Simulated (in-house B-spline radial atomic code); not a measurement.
# Fl⁵¹⁺: ionisation energy by several methods

How far do functionals differ on the ionisation energy of Fl⁵¹⁺? Each run solves Fl⁵¹⁺ and then the next ion ([Kr] 4d10 4f14 5s2).

Method: scalar-relativistic (X2C), several functionals, spin-polarised; spherical all-electron atom at the radial basis limit. Code: in-house B-spline radial atomic code version 1.

### 1 The atom as given

* element: flerovium (Z = 114)
* charge: +51
* electrons: 63
* configuration: [Kr] 4d10 4f14 5s2 5p1
* nucleus: Fermi, rms radius 6.104 fm

Outer shells as boxes (Hund's rule):

[Kr] 4d10 4f14 5s2 5p1
```
[Kr] core
4d [↑↓][↑↓][↑↓][↑↓][↑↓]
4f [↑↓][↑↓][↑↓][↑↓][↑↓][↑↓][↑↓]
5s [↑↓]
5p [↑ ][  ][  ]
```

Where spins are not typed, each open shell is filled with up spins first.

The configuration is taken from the isoelectronic series, and need not be the lowest at this charge.

### 2 AM05

Settings, as recorded:

```ini
Z = 114
electrons = 63.0
configuration = [Kr] 4d10 4f14 5s2 5p1
hamiltonian = x2c
method = am05
spin_polarised = True
nucleus = fermi
rms_radius = 6.103572572549927
mass_number = 290
atomic_mass = 290.191875
speed_of_light = 137.035999084
```

From the run's result record (rounded, not every field):

```text
{
  "status": "converged",
  "scf [iteration, energy, orbital gradient]": [
    [1, -47526.0075373, 11.9],
    [2, -47762.7955651, 3.4],
    [3, -47792.9895222, 1.18],
    [4, -47796.4441511, 0.397],
    [5, -47796.7872448, 0.133],
    [6, -47796.8440094, 0.00319],
    [7, -47796.8440292, 2.34e-05],
    [8, -47796.8440292, 1.03e-06]
  ],
  "energy [hartree]": {"total": -47796.8440292, "kinetic": 70243.849291, "nuclear": -129119.60141, "coulomb": 11711.2056254, "xc": -632.2975353},
  "orbitals [hartree, bohr; first row names the columns]": [
    ["name", "occ", "eps", "<r>", "<r^2>", "<1/r>", "r_max"],
    ["1s up", 1.0, -7439.0994, 0.0084118, 0.00010886, 247.42, 0.003858],
    ["1s down", 1.0, -7439.0725, 0.0084118, 0.00010886, 247.42, 0.003858],
    ["2s up", 1.0, -1588.0309, 0.038509, 0.0018381, 62.433, 0.032803],
    ["2s down", 1.0, -1588.015, 0.038509, 0.0018381, 62.433, 0.032803],
    ["2p up", 3.0, -1219.2782, 0.03928, 0.001922, 33.835, 0.029746],
    ["2p down", 3.0, -1219.2563, 0.039281, 0.0019221, 33.835, 0.029746],
    ["3s up", 1.0, -482.27705, 0.10308, 0.012351, 20.724, 0.096267],
    ["3s down", 1.0, -482.26055, 0.10308, 0.012351, 20.724, 0.096269],
    ["3p up", 3.0, -383.68126, 0.11212, 0.014737, 13.33, 0.10405],
    ["3p down", 3.0, -383.66393, 0.11212, 0.014737, 13.33, 0.10405],
    ["3d up", 5.0, -318.10747, 0.10528, 0.012943, 11.374, 0.087063],
    ["3d down", 5.0, -318.09147, 0.10528, 0.012943, 11.374, 0.087064],
    ["4s up", 1.0, -189.44767, 0.21933, 0.054555, 8.5893, 0.21264],
    ["4s down", 1.0, -189.42499, 0.21932, 0.054547, 8.5894, 0.21265],
    ["4p up", 3.0, -156.77095, 0.244, 0.06778, 6.1121, 0.2364],
    ["4p down", 3.0, -156.74446, 0.24395, 0.067746, 6.1132, 0.2364],
    ["4d up", 5.0, -131.93272, 0.25234, 0.073109, 5.2992, 0.24024],
    ["4d down", 5.0, -131.90164, 0.25224, 0.073041, 5.301, 0.24023],
    ["4f up", 7.0, -111.15599, 0.23617, 0.063702, 4.9153, 0.1997],
    ["4f down", 7.0, -111.12663, 0.23605, 0.063624, 4.917, 0.19969],
    ["5s up", 1.0, -96.95671, 0.40608, 0.18439, 4.2187, 0.40803],
    ["5s down", 1.0, -96.799912, 0.4057, 0.18409, 4.2265, 0.40763],
    ["5p up", 1.0, -84.126775, 0.44863, 0.2257, 3.2728, 0.45398]
  ],
  "sum_r [bohr^k]": {"-1": 1245.292, "1": 11.2525, "2": 2.989878},
  "radius_at_0.001 [bohr]": 0.9775,
  "radius_enclosing [bohr]": {"0.5": 0.1592, "0.9": 0.3397, "0.99": 0.5358},
  "slater [hartree]": {
    "F0(5s up,5s up)": 2.2044,
    "F0(5s up,5s down)": 2.2054,
    "F0(5s up,5p up)": 2.0876,
    "G1(5s up,5p up)": 1.314,
    "F0(5s down,5s down)": 2.2064,
    "F0(5s down,5p up)": 2.0884,
    "F0(5p up,5p up)": 1.9949,
    "F2(5p up,5p up)": 1.0547
  },
  "ionisation_energy [hartree]": 85.0125942
}
```

Wall time 0.39 s (1 thread, shared host).

The run also solves the next ion with the same method; the record keeps the difference, ionisation_energy. radius_at_0.001 is where the density falls to 0.001 electrons per bohr³.

Radial density 4πr²n(r) and radial functions P(r) = rR(r):

| r (bohr) | 4πr²n | 5s down | 5p up |
| --- | --- | --- | --- |
| 0.00100 | 131.1 | 0.5320 | 0.0306 |
| 0.00148 | 164.8 | 0.5832 | 0.0497 |
| 0.00217 | 194.6 | 0.6091 | 0.0802 |
| 0.00320 | 212.8 | 0.5893 | 0.1301 |
| 0.00472 | 208.8 | 0.4928 | 0.2084 |
| 0.00695 | 181.6 | 0.2892 | 0.3232 |
| 0.0102 | 153.0 | -0.0285 | 0.4714 |
| 0.0151 | 164.1 | -0.4134 | 0.6223 |
| 0.0222 | 219.4 | -0.6633 | 0.6658 |
| 0.0327 | 236.2 | -0.4884 | 0.4295 |
| 0.0481 | 187.4 | 0.2292 | -0.1818 |
| 0.0709 | 212.2 | 0.8890 | -0.8124 |
| 0.104 | 219.5 | 0.3428 | -0.5517 |
| 0.154 | 153.7 | -1.0686 | 0.7598 |
| 0.227 | 169.7 | -0.6106 | 0.9733 |
| 0.334 | 76.67 | 1.5382 | -0.9503 |
| 0.491 | 14.28 | 1.6477 | -1.7997 |
| 0.724 | 0.7444 | 0.3898 | -0.6275 |
| 1.07 | 0.002275 | 0.0164 | -0.0415 |
| 1.57 | 1.167e-07 | 0.0001 | -0.0003 |

On the record's full grid the radial density has clear maxima near r = 0.0039, 0.027, 0.086, 0.23 bohr.

### 3 RPBE

Settings: those of step 2 with these lines changed.

```diff
@@ -4,3 +4,3 @@
 hamiltonian = x2c
-method = am05
+method = rpbe,pbe
 spin_polarised = True
```

From the record:

```text
{
  "status": "converged",
  "scf [iteration, energy, orbital gradient]": [
    [1, -47555.3714836, 11.8],
    [2, -47792.66538, 3.33],
    [3, -47822.333988, 1.16],
    [4, -47825.7471909, 0.389],
    [5, -47826.089672, 0.13],
    [6, -47826.1454409, 0.00316],
    [7, -47826.1454609, 2.66e-05],
    [8, -47826.1454609, 9.69e-07]
  ],
  "energy [hartree]": {"total": -47826.1454609, "kinetic": 70348.7207601, "nuclear": -129226.390903, "coulomb": 11713.4631383, "xc": -661.938456287},
  "orbitals [hartree, bohr; first row names the columns]": [
    ["name", "occ", "eps", "<r>"],
    ["1s up", 1.0, -7446.129, 0.0084023],
    ["1s down", 1.0, -7446.1039, 0.0084023],
    ["2s up", 1.0, -1589.4642, 0.038475],
    ["2s down", 1.0, -1589.4505, 0.038475],
    ["2p up", 3.0, -1219.5152, 0.039271],
    ["2p down", 3.0, -1219.4947, 0.039271],
    ["3s up", 1.0, -482.67299, 0.103],
    ["3s down", 1.0, -482.65726, 0.103],
    ["3p up", 3.0, -383.7573, 0.11209],
    ["3p down", 3.0, -383.74108, 0.11209],
    ["3d up", 5.0, -318.10693, 0.10526],
    ["3d down", 5.0, -318.09175, 0.10526],
    ["4s up", 1.0, -189.59893, 0.21924],
    ["4s down", 1.0, -189.57431, 0.21922],
    ["4p up", 3.0, -156.84169, 0.2439],
    ["4p down", 3.0, -156.8137, 0.24385],
    ["4d up", 5.0, -131.96064, 0.25228],
    ["4d down", 5.0, -131.92793, 0.25217],
    ["4f up", 7.0, -111.15589, 0.23617],
    ["4f down", 7.0, -111.1255, 0.23605],
    ["5s up", 1.0, -96.939571, 0.40607],
    ["5s down", 1.0, -96.794215, 0.40597],
    ["5p up", 1.0, -84.100217, 0.44903]
  ],
  "sum_r [bohr^k]": {"-1": 1246.551, "1": 11.25106, "2": 2.989335},
  "ionisation_energy [hartree]": 84.9975094
}
```

Wall time 0.36 s (1 thread, shared host).

### 4 All methods side by side

| method | rung | total energy (hartree) | ΔSCF (eV) | −ε highest (eV) |
| --- | --- | --- | --- | --- |
| AM05 | GGA | -47796.8440 | 2313.31 | 2289.21 (5p up) |
| RPBE | GGA | -47826.1455 | 2312.90 | 2288.48 (5p up) |

**Reading.** For the ionisation energy the methods span 0.41 eV, from RPBE (2312.90 eV) to AM05 (2313.31 eV), which is 0.018 % of the mean. No tabulated value is at hand. Relativistic terms that a run leaves out are large in so heavy an atom.

Members of this set that are not shown: 5 used exact exchange with fractional occupations of an open shell, which is unsound here.

What each method cost (CPU seconds, one thread, shared host; runs marked * also made radial tables):

| method | CPU time |
| --- | --- |
| RPBE | 0.36 s |
| AM05* | 0.39 s |
